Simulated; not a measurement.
# MnW2: a trial structure relaxed, part 2 of 3

Where does MnW2 go from the start given, Cu2Sb type (P4/nmm, No. 129)?

DFT PBE, scalar-relativistic, plane waves, PAW. Earlier steps stand in the parts before.

## Step 4: Coarse relaxation

input.yaml reads:

```yaml
crystal:
  lattice:
    - [3.6678725139, 0.0, 0.0]
    - [0.0, 3.6678725139, 0.0]
    - [0.0, 0.0, 6.6748334369]
  atoms:
    - { symbol: Mn, position: [0.0, 0.5, 0.7157661813] }
    - { symbol: Mn, position: [0.5, 0.0, 0.2842338187] }
    - { symbol: W, position: [0.0, 0.0, 0.0] }
    - { symbol: W, position: [0.5, 0.5, 0.0] }
    - { symbol: W, position: [0.0, 0.5, 0.3636751718] }
    - { symbol: W, position: [0.5, 0.0, 0.6363248282] }
basis:
  ecutwfc: 420
kpoints:
  mp_grid: { grid: [6, 6, 4] }
hamiltonian:
  xc: pbe
scf:
  occupations: { method: gaussian, width: 0.1 }
  lower_state_search: "off"
output:
  forces: true
  stress: true
  eigenvalues: true
relax:
  adjacent_minimum: "off"
  f_tol: 0.04
  max_steps: 70
  cell: { stress_tol: 0.4 }
```

On the command line:

```console
> dft run input.yaml --threads 1 --pin off --max-ram 2560MiB --backend cpu --events-out ev --progress --plain --runs-dir out
```

The log of the run:

```text
Warning: RAYON_NUM_THREADS=1 ignored (pool sized by the plan → 1); use --threads N
Engine: dft, aarch64-unknown-linux-gnu
Pseudopotentials: kind: paw
Pseudopotential: Mn, paw, valence charge 15, recommended cutoff 420 eV (normal), Mn.paw
Pseudopotential: W, paw, valence charge 14, recommended cutoff 420 eV (normal), W.paw
Functional definition: PBE
  parameter kappa = 0.804
  parameter beta = 0.06672455060314922
  exchange = pbe_x(kappa = kappa, mu = beta*pi^2/3)
  correlation = pbe_c(beta = beta)
Crystal: 6 atoms, lattice volume = 89.798 Å³
Basis set: ecut = 420 eV, 1783 PW (Γ), exchange–correlation on 50×50×90 points (8 copies of the dense FFT grid, shifted against one another)
Bands: 52, of which v1, the nominal top of the filled ones, is band 43 counted from 1 (42 counted from 0)
Symmetry: 16 space group operations
Space group: P4/nmm (ITA 129), of the structure as read, at distance tolerance 4.5e-5 Å
k-points: 30 of 144
Non-local potential: Mn, projectors of the file, l = 0: 3, l = 1: 2, l = 2: 3, l = 3: 1
Non-local potential: W, projectors of the file, l = 0: 3, l = 1: 2, l = 2: 2, l = 3: 1
PAW form: soft (Blöchl's): semilocal exchange-correlation on the pseudo side does not see the compensation charge
PAW one-centre angular grid: Mn, 590 points (default); XC on 64 Gauss nodes
PAW one-centre angular grid: W, 590 points (default); XC on 64 Gauss nodes
Initial density: superposition of atomic densities (neutral atoms: chi_scale 0, normalization atom), corrected by the library's trained network
Initial wavefunctions: pseudopotential atomic-orbital guess
Functional: x = pbe(κ = 0.804, μ = 0.2195149727645171), c = pbe(β = 0.06672455060314922)
SCF iter   1: F=—  HF=-49333.995697 eV  |F-HF|=—  |Δ(HF+E_count)|=         —  Δρ=8.61e-3  dr2=9.66e-2  ethr=1.77e-3  ⟨swp⟩=4.3  Hψ=5095  notcnv=0
preconditioner: auto → Kerker (q_TF=auto, 2.709 Å⁻¹)  [metal: Δε(μ)=0.041 eV  Ē_g=4.184 eV  σ=0.100 eV  W_gap=0.23  n_scr=36 (ndim 8)  ℏωp=24.2 eV  f_vac=0.000  D(μ)=4.38/eV (n_scr^D=38)]
SCF iter   2: F=—  HF=-49333.989153 eV  |F-HF|=—  |Δ(HF+E_count)|=   6.54e-3  Δρ=4.16e-3  dr2=3.20e-2  ethr=1.12e-4  ⟨swp⟩=1.0  Hψ=1801  notcnv=0
SCF iter   3: F=—  HF=-49333.986551 eV  |F-HF|=—  |Δ(HF+E_count)|=   2.60e-3  Δρ=7.59e-4  dr2=9.15e-4  ethr=3.72e-5  ⟨swp⟩=2.0  Hψ=1630  notcnv=0
SCF iter   4: F=—  HF=-49333.986450 eV  |F-HF|=—  |Δ(HF+E_count)|=   1.01e-4  Δρ=2.61e-4  dr2=1.42e-4  ethr=1.06e-6  ⟨swp⟩=2.2  Hψ=1990  notcnv=0
SCF iter   5: F=—  HF=-49333.986428 eV  |F-HF|=—  |Δ(HF+E_count)|=   2.16e-5  Δρ=5.94e-5  dr2=4.40e-6  ethr=1.65e-7  ⟨swp⟩=2.1  Hψ=2011  notcnv=0
SCF iter   6: F=—  HF=-49333.986423 eV  |F-HF|=—  |Δ(HF+E_count)|=   5.16e-6  Δρ=3.93e-5  dr2=1.40e-6  ethr=5.12e-9  ⟨swp⟩=2.0  Hψ=2467  notcnv=0
SCF iter   7: F=—  HF=-49333.986423 eV  |F-HF|=—  |Δ(HF+E_count)|=   9.40e-8  Δρ=1.07e-5  dr2=1.13e-7  ethr=1.63e-9  ⟨swp⟩=2.0  Hψ=1788  notcnv=0
SCF iter   8: F=-49333.986423 eV  HF=-49333.986423 eV  |F-HF|=6.24e-9  |Δ(HF+E_count)|=   5.55e-9  Δρ=2.81e-6  dr2=8.39e-9  ethr=1.16e-10  ⟨swp⟩=8.4  Hψ=5174  notcnv=0
SCF 1 converged in 8 iterations: F = -49333.986423 eV  dr2 = 8.39e-9
relax step   1: F+E_penalty+E_count = -49333.98642275 eV  Δ(F+E_penalty+E_count) = +0.000e0 eV  max|allowed force component| = 1.539e-1 eV/Å  Δτ_max = 0.0000 Å  P = +0.005 GPa  Ω = 89.798 Å³  (8 SCF iters, dr2 threshold 1.00e-7 eV, accepted)
Crystal: 6 atoms, lattice volume = 89.843 Å³
Initial density: handed on by an earlier stage of this run
Initial wavefunctions: those handed on with the density
iter 1 solved again at ethr=3.35e-5 eV; its pass at ethr=3.10e-3 eV (dr2=2.88e-2 eV) is discarded
SCF iter   1: F=—  HF=-49333.992116 eV  |F-HF|=—  |Δ(HF+E_count)|=         —  Δρ=2.42e-3  dr2=2.87e-2  ethr=3.35e-5  ⟨swp⟩=1.7  Hψ=6632  notcnv=0
preconditioner: auto → Kerker (q_TF=auto, 2.708 Å⁻¹)  [metal: Δε(μ)=0.020 eV  Ē_g=4.185 eV  σ=0.100 eV  W_gap=0.11  n_scr=36 (ndim 8)  ℏωp=24.1 eV  f_vac=0.000  D(μ)=4.73/eV (n_scr^D=46)]
SCF iter   2: F=—  HF=-49333.990314 eV  |F-HF|=—  |Δ(HF+E_count)|=   1.80e-3  Δρ=1.29e-3  dr2=9.24e-3  ethr=3.33e-5  ⟨swp⟩=1.0  Hψ=1560  notcnv=0
SCF iter   3: F=—  HF=-49333.989322 eV  |F-HF|=—  |Δ(HF+E_count)|=   9.91e-4  Δρ=2.00e-4  dr2=1.61e-4  ethr=1.07e-5  ⟨swp⟩=2.0  Hψ=1720  notcnv=0
SCF iter   4: F=—  HF=-49333.989277 eV  |F-HF|=—  |Δ(HF+E_count)|=   4.54e-5  Δρ=8.13e-5  dr2=8.16e-6  ethr=1.87e-7  ⟨swp⟩=2.0  Hψ=2127  notcnv=0
SCF iter   5: F=—  HF=-49333.989275 eV  |F-HF|=—  |Δ(HF+E_count)|=   1.57e-6  Δρ=2.99e-5  dr2=6.92e-7  ethr=9.49e-9  ⟨swp⟩=2.0  Hψ=2262  notcnv=0
SCF iter   6: F=-49333.989275 eV  HF=-49333.989275 eV  |F-HF|=9.32e-9  |Δ(HF+E_count)|=   8.73e-8  Δρ=5.61e-6  dr2=2.77e-8  ethr=6.98e-10  ⟨swp⟩=6.0  Hψ=6315  notcnv=0
SCF 2 converged in 6 iterations: F = -49333.989275 eV  dr2 = 2.77e-8
relax step   2: F+E_penalty+E_count = -49333.98927517 eV  Δ(F+E_penalty+E_count) = -2.852e-3 eV  max|allowed force component| = 7.737e-2 eV/Å  Δτ_max = 0.0093 Å  P = -0.249 GPa  Ω = 89.843 Å³  energy of the carried Pulay correction = -1.746e-5 eV  (6 SCF iters, dr2 threshold 6.00e-7 eV, accepted)
Crystal: 6 atoms, lattice volume = 89.666 Å³
iter 1 solved again at ethr=1.65e-5 eV; its pass at ethr=3.10e-3 eV (dr2=1.42e-2 eV) is discarded
SCF iter   1: F=—  HF=-49333.990874 eV  |F-HF|=—  |Δ(HF+E_count)|=         —  Δρ=1.68e-3  dr2=1.39e-2  ethr=1.65e-5  ⟨swp⟩=1.1  Hψ=5278  notcnv=0
preconditioner: auto → Kerker (q_TF=auto, 2.709 Å⁻¹)  [metal: Δε(μ)=0.006 eV  Ē_g=4.195 eV  σ=0.100 eV  W_gap=0.03  n_scr=36 (ndim 8)  ℏωp=24.2 eV  f_vac=0.000  D(μ)=4.67/eV (n_scr^D=46)]
SCF iter   2: F=—  HF=-49333.990038 eV  |F-HF|=—  |Δ(HF+E_count)|=   8.35e-4  Δρ=9.28e-4  dr2=4.52e-3  ethr=1.62e-5  ⟨swp⟩=1.0  Hψ=1560  notcnv=0
SCF iter   3: F=—  HF=-49333.989615 eV  |F-HF|=—  |Δ(HF+E_count)|=   4.23e-4  Δρ=1.27e-4  dr2=3.56e-5  ethr=5.26e-6  ⟨swp⟩=2.0  Hψ=1795  notcnv=0
SCF iter   4: F=—  HF=-49333.989582 eV  |F-HF|=—  |Δ(HF+E_count)|=   3.35e-5  Δρ=6.19e-5  dr2=3.86e-6  ethr=4.13e-8  ⟨swp⟩=2.0  Hψ=2113  notcnv=0
iter 5 did not close the SCF: its close was put off for the readings that it lacked (scf_convergence_deferred on its scf_iter line)
SCF iter   5: F=-49333.989581 eV  HF=-49333.989581 eV  |F-HF|=2.56e-7  |Δ(HF+E_count)|=   6.70e-7  Δρ=1.80e-5  dr2=3.73e-7  ethr=4.49e-9  ⟨swp⟩=2.2  Hψ=2086  notcnv=0
SCF iter   6: F=-49333.989581 eV  HF=-49333.989581 eV  |F-HF|=1.01e-8  |Δ(HF+E_count)|=   6.02e-8  Δρ=6.02e-6  dr2=1.84e-8  ethr=4.34e-10  ⟨swp⟩=3.6  Hψ=6149  notcnv=0
SCF 3 converged in 6 iterations: F = -49333.989581 eV  dr2 = 1.84e-8
relax step   3: F+E_penalty+E_count = -49333.98958098 eV  Δ(F+E_penalty+E_count) = -3.058e-4 eV  max|allowed force component| = 5.239e-2 eV/Å  Δτ_max = 0.0075 Å  P = +0.208 GPa  Ω = 89.666 Å³  energy of the carried Pulay correction = +5.240e-5 eV  (6 SCF iters, dr2 threshold 3.74e-7 eV, accepted)
Crystal: 6 atoms, lattice volume = 89.759 Å³
iter 1 solved again at ethr=4.83e-6 eV; its pass at ethr=3.10e-3 eV (dr2=4.15e-3 eV) is discarded
SCF iter   1: F=—  HF=-49333.990256 eV  |F-HF|=—  |Δ(HF+E_count)|=         —  Δρ=9.05e-4  dr2=4.09e-3  ethr=4.83e-6  ⟨swp⟩=1.2  Hψ=5151  notcnv=0
preconditioner: auto → Kerker (q_TF=auto, 2.709 Å⁻¹)  [metal: Δε(μ)=0.021 eV  Ē_g=4.194 eV  σ=0.100 eV  W_gap=0.12  n_scr=36 (ndim 8)  ℏωp=24.2 eV  f_vac=0.000  D(μ)=4.75/eV (n_scr^D=46)]
SCF iter   2: F=—  HF=-49333.990017 eV  |F-HF|=—  |Δ(HF+E_count)|=   2.38e-4  Δρ=4.80e-4  dr2=1.31e-3  ethr=4.76e-6  ⟨swp⟩=1.0  Hψ=1560  notcnv=0
SCF iter   3: F=—  HF=-49333.989891 eV  |F-HF|=—  |Δ(HF+E_count)|=   1.26e-4  Δρ=7.48e-5  dr2=1.21e-5  ethr=1.53e-6  ⟨swp⟩=2.0  Hψ=1792  notcnv=0
SCF iter   4: F=—  HF=-49333.989881 eV  |F-HF|=—  |Δ(HF+E_count)|=   9.89e-6  Δρ=3.86e-5  dr2=1.34e-6  ethr=1.41e-8  ⟨swp⟩=2.0  Hψ=2240  notcnv=0
iter 5 did not close the SCF: its close was put off for the readings that it lacked (scf_convergence_deferred on its scf_iter line)
SCF iter   5: F=-49333.989881 eV  HF=-49333.989881 eV  |F-HF|=9.58e-8  |Δ(HF+E_count)|=   2.86e-7  Δρ=8.85e-6  dr2=1.38e-7  ethr=1.56e-9  ⟨swp⟩=2.1  Hψ=2557  notcnv=0
SCF iter   6: F=-49333.989881 eV  HF=-49333.989881 eV  |F-HF|=7.64e-9  |Δ(HF+E_count)|=   2.49e-8  Δρ=4.06e-6  dr2=1.09e-8  ethr=1.61e-10  ⟨swp⟩=3.3  Hψ=5570  notcnv=0
SCF 4 converged in 6 iterations: F = -49333.989881 eV  dr2 = 1.09e-8
relax step   4: F+E_penalty+E_count = -49333.98988110 eV  Δ(F+E_penalty+E_count) = -3.001e-4 eV  max|allowed force component| = 3.008e-3 eV/Å  Δτ_max = 0.0035 Å  P = -0.057 GPa  Ω = 89.759 Å³  energy of the carried Pulay correction = +1.573e-5 eV  (6 SCF iters, dr2 threshold 1.72e-7 eV, accepted)
Initial wavefunctions: pseudopotential atomic-orbital guess (no wavefunctions were taken with the density)
iter 1 solved again at ethr=2.92e-8 eV; its pass at ethr=3.10e-3 eV (dr2=2.51e-5 eV) is discarded
SCF iter   1: F=—  HF=-49333.989868 eV  |F-HF|=—  |Δ(HF+E_count)|=         —  Δρ=4.33e-5  dr2=6.43e-8  ethr=2.92e-8  ⟨swp⟩=4.0  Hψ=10047  notcnv=0
preconditioner: auto → Kerker (q_TF=auto, 2.709 Å⁻¹)  [metal: Δε(μ)=0.019 eV  Ē_g=4.192 eV  σ=0.100 eV  W_gap=0.10  n_scr=36 (ndim 8)  ℏωp=24.2 eV  f_vac=0.000  D(μ)=4.73/eV (n_scr^D=46)]
SCF iter   2: F=—  HF=-49333.989857 eV  |F-HF|=—  |Δ(HF+E_count)|=   1.09e-5  Δρ=2.21e-5  dr2=1.78e-8  ethr=7.48e-11  ⟨swp⟩=2.3  Hψ=2784  notcnv=0
iter 3 did not close the SCF: its close was put off for the readings that it lacked (scf_convergence_deferred on its scf_iter line)
SCF iter   3: F=-49333.989858 eV  HF=-49333.989858 eV  |F-HF|=1.38e-10  |Δ(HF+E_count)|=   7.14e-7  Δρ=8.57e-7  dr2=4.24e-10  ethr=2.07e-11  ⟨swp⟩=1.6  Hψ=2031  notcnv=0
iter 4 did not close the SCF: its close was put off for the readings that it lacked (scf_convergence_deferred on its scf_iter line)
SCF iter   4: F=-49333.989858 eV  HF=-49333.989858 eV  |F-HF|=3.64e-11  |Δ(HF+E_count)|=  2.18e-11  Δρ=3.13e-7  dr2=9.06e-11  ethr=1.00e-12  ⟨swp⟩=1.2  Hψ=1565  notcnv=0
iter 5 did not close the SCF: its close was put off for the readings that it lacked (scf_convergence_deferred on its scf_iter line)
SCF iter   5: F=-49333.989858 eV  HF=-49333.989858 eV  |F-HF|=2.18e-11  |Δ(HF+E_count)|=  1.46e-11  Δρ=1.60e-7  dr2=2.11e-11  ethr=1.00e-12  ⟨swp⟩=1.0  Hψ=1560  notcnv=0
iter 6 did not close the SCF: its close was put off for the readings that it lacked (scf_convergence_deferred on its scf_iter line)
SCF iter   6: F=-49333.989858 eV  HF=-49333.989858 eV  |F-HF|=1.46e-11  |Δ(HF+E_count)|=  1.46e-11  Δρ=8.13e-8  dr2=4.60e-12  ethr=1.00e-12  ⟨swp⟩=1.0  Hψ=1560  notcnv=0
SCF iter   7: F=-49333.989858 eV  HF=-49333.989858 eV  |F-HF|=2.91e-11  |Δ(HF+E_count)|=  2.91e-11  Δρ=2.66e-8  dr2=4.58e-13  ethr=1.00e-12  ⟨swp⟩=2.0  Hψ=3356  notcnv=0
SCF 5 converged in 7 iterations: F = -49333.989858 eV  dr2 = 4.58e-13
relax step   5: F+E_penalty+E_count = -49333.98985788 eV  Δ(F+E_penalty+E_count) = +2.322e-5 eV  max|allowed force component| = 3.034e-3 eV/Å  Δτ_max = 0.0000 Å  P = -0.056 GPa  Ω = 89.759 Å³  stress off target by 5.75e-2 GPa  SCF on the basis re-selected at this cell (its energy is not comparable with the rows above)  (7 SCF iters)
basis re-selected at this cell: Δ(F+E_penalty+E_count) = +2.322e-5 eV, ΔP = +0.001 GPa vs the last step (what re-selecting the basis moved, of the pressure what is left beyond the Pulay correction that the steps carried, after the strain that the cell walked since its last selection, with what the two solves' SCF thresholds leave and, on support functions, any second-order correction that the steps lacked; it is no measure of the basis error at this ecutwfc). This SCF's stress stands 5.75e-2 GPa from its target on what of the cell is left free (relax.cell.stress_tol is 4.00e-1 GPa) and its largest allowed force component is 3.03e-3 eV/Å (relax.f_tol is 4.00e-2 eV/Å): within both
SCF converged after 7 iterations
Free energy (F): -49333.989858 eV
Harris-Foulkes:  -49333.989858 eV  (|F-HF|=2.91e-11)
Internal energy: -49333.966219 eV  (E = F + TS)
E sigma→0 (E₀):  -49333.978039 eV
Entropy (-TS):   -0.023638 eV (-3.940 meV/atom)
Fermi energy:    20.456097 eV
--- Per-component energies (eV) ---
  E_band       = -731.794608
  E_kinetic    = 2415.121728
  E_local      = -6290.124163  (includes V_loc(G=0)·N_el)
  E_nonlocal   = 479.465705
  E_hartree    = 2500.212204
  E_xc         = -1296.804744
  E_vxc        = -1248.718908  (∫ρ·V_xc dr)
  E_paw        = -36844.158842  (= ΣΔE_a)
  E_vpaw       = -1087.963074  (= ΣTr[D̂ρ^β])
  E_aug_tail   = -0.000256  (compensation charges beyond the density's cutoff)
  E_ewald      = -10297.677852
  E_smearing   = -0.023638  (= −TS)
  E_closure    = 0.000000  (closes the sum)
  Σ components = -49333.989858   (vs F -49333.989858, Δ=0.00e0)
--- Forces (eV/Å), atoms counted from 1 ---
  atom   1  Mn     0.00000000     0.00000000     0.00043772
  atom   2  Mn     0.00000000     0.00000000    -0.00043772
  atom   3  W      0.00000000     0.00000000    -0.00000000
  atom   4  W     -0.00000000     0.00000000     0.00000000
  atom   5  W      0.00000000     0.00000000     0.00303355
  atom   6  W      0.00000000     0.00000000    -0.00303355
  max |Σ_I F_I| component: 1.30e-18 eV/Å
--- Stress (GPa, compression-positive) ---
       -0.057498       0.000000       0.000000
        0.000000      -0.057498       0.000000
        0.000000       0.000000      -0.053528
  P = ⅓ Tr σ = -0.0562 GPa (-0.562 kbar)
--- Band table (eV; the first three rows and the last of 30) ---
  k-point 0: bands = ["-58.4043", "-58.4025", "-53.5249", "-53.5093", "-53.1743", "-52.9350", "-27.2371", "-27.2371", "-27.1674", "-27.1674", "-27.1633", "-27.1633", "-18.0405", "-18.0405", "-17.7794", "-17.7794", "-17.7677", "-17.7131", "-17.6836", "-17.6836", "-17.3476", "-17.1698", "-16.7375", "-16.7375", "11.6618", "14.3789", "14.4981", "15.7408", "15.7943", "16.0986", "16.9994", "16.9994", "17.6617", "18.0122", "18.0122", "18.0693", "18.4607", "18.5652", "19.0342", "19.6776", "20.2011", "20.2011", "20.7534", "21.1401", "21.1401", "21.6179", "22.7269", "23.0954", "23.4106", "23.4531", "23.8308", "23.8308"]
  k-point 1: bands = ["-58.4041", "-58.4026", "-53.5247", "-53.5097", "-53.1743", "-52.9350", "-27.2404", "-27.2338", "-27.1671", "-27.1671", "-27.1636", "-27.1636", "-18.0390", "-18.0390", "-17.7991", "-17.7866", "-17.7866", "-17.6777", "-17.6777", "-17.6548", "-17.3750", "-17.1698", "-16.7375", "-16.7375", "11.9355", "13.9352", "14.6103", "15.6261", "15.9234", "16.1369", "16.6495", "16.6495", "17.2984", "17.8012", "18.3175", "18.7109", "18.7624", "18.7624", "18.9277", "19.9177", "20.0278", "20.0278", "20.9510", "21.5281", "21.5281", "21.8173", "22.2186", "22.2186", "22.7431", "23.4373", "23.5456", "23.8815"]
  k-point 2: bands = ["-58.4040", "-58.4028", "-53.5244", "-53.5100", "-53.1742", "-52.9350", "-27.2418", "-27.2325", "-27.1667", "-27.1667", "-27.1640", "-27.1640", "-18.0376", "-18.0376", "-17.8151", "-17.7932", "-17.7932", "-17.6725", "-17.6725", "-17.6031", "-17.4112", "-17.1697", "-16.7375", "-16.7375", "12.4339", "13.2404", "14.7324", "15.5753", "16.1794", "16.2569", "16.4427", "16.4427", "16.8065", "17.6254", "18.0795", "18.5492", "18.8647", "19.5921", "19.5921", "20.2588", "20.2588", "20.6258", "20.7001", "20.7001", "20.9431", "21.9228", "21.9228", "21.9725", "22.7574", "23.4212", "23.7198", "23.7375"]
  k-point 29: bands = ["-58.4024", "-58.4024", "-53.5155", "-53.5155", "-53.0536", "-53.0536", "-27.2377", "-27.2377", "-27.1766", "-27.1766", "-27.1693", "-27.1693", "-18.2599", "-18.2599", "-17.8680", "-17.8680", "-17.6990", "-17.6990", "-17.6236", "-17.6236", "-17.3133", "-17.3133", "-16.6009", "-16.6009", "15.0123", "15.0123", "15.6853", "15.6853", "16.8659", "16.8659", "18.0905", "18.0905", "18.2052", "18.2052", "18.4973", "18.4973", "19.6679", "19.6679", "20.0451", "20.0451", "20.1024", "20.1024", "20.1933", "20.1933", "20.3598", "20.3598", "20.8320", "20.8320", "22.1131", "22.1131", "23.0143", "23.0143"]
--- Relaxed structure (4 steps of the walk, 4 accepted, 1 SCFs on fresh bases) ---
  F+E_penalty+E_count = -49333.98985788 eV   max|allowed force component| = 3.034e-3 eV/Å   (the final SCF, on the basis selected at the relaxed cell)
  cell:  # Å, volume = 89.7587 Å³
    - [3.657173599199676, -4.436675000829854e-35, 0.0]
    - [9.859277779621899e-36, 3.657173599199676, 0.0]
    - [0.0, 0.0, 6.710974549222353]
  atoms:
    - { symbol: Mn, position: [-4.660905227941326e-36, 0.5, 0.7138899836919927] }
    - { symbol: Mn, position: [0.5, 5.512324312669548e-37, 0.28611001630800736] }
    - { symbol: W, position: [6.767553201697985e-36, -1.807529600200945e-36, 2.1657512660251648e-20] }
    - { symbol: W, position: [0.5, 0.5, 2.1657512660251763e-20] }
    - { symbol: W, position: [-2.7700497951070037e-36, 0.5, 0.36373447100333467] }
    - { symbol: W, position: [0.5, 7.050647376670357e-37, 0.6362655289966653] }
```

Run time: 46 s. Hardware: 1 thread of Arm Neoverse V1, shared host; peak memory 0.42 GiB.

The steps of the relaxation:

```csv
step,E - E(step 1) (eV/cell),largest force component (eV/Å),pressure (GPa),volume (Å³)
1,0.0000,0.1539,0.01,89.80
2,-0.0029,0.0774,-0.25,89.84
3,-0.0032,0.0524,0.21,89.67
4,-0.0035,0.0030,-0.06,89.76
5,-0.0034,0.0030,-0.06,89.76
```

Step 1 is the start. Step 5 repeats the geometry before it on a plane-wave basis chosen anew for that cell, so its energy need not be comparable with the rows above.

|  | before | after | change |
| --- | --- | --- | --- |
| a (Å) | 3.668 | 3.657 | -0.3 % |
| b (Å) | 3.668 | 3.657 | -0.3 % |
| c (Å) | 6.675 | 6.711 | +0.5 % |
| volume (Å³/atom) | 14.97 | 14.96 | 0.0 % |
| shortest distance (Å) | 2.350 | 2.350 | 0.0 % |
| space group (0.01 Å) | P4/nmm | P4/nmm | same |

Forces and stress were held to the start's 16 operations: a distortion of lower symmetry was not tested.

(Part 2 of 3 ends here.)
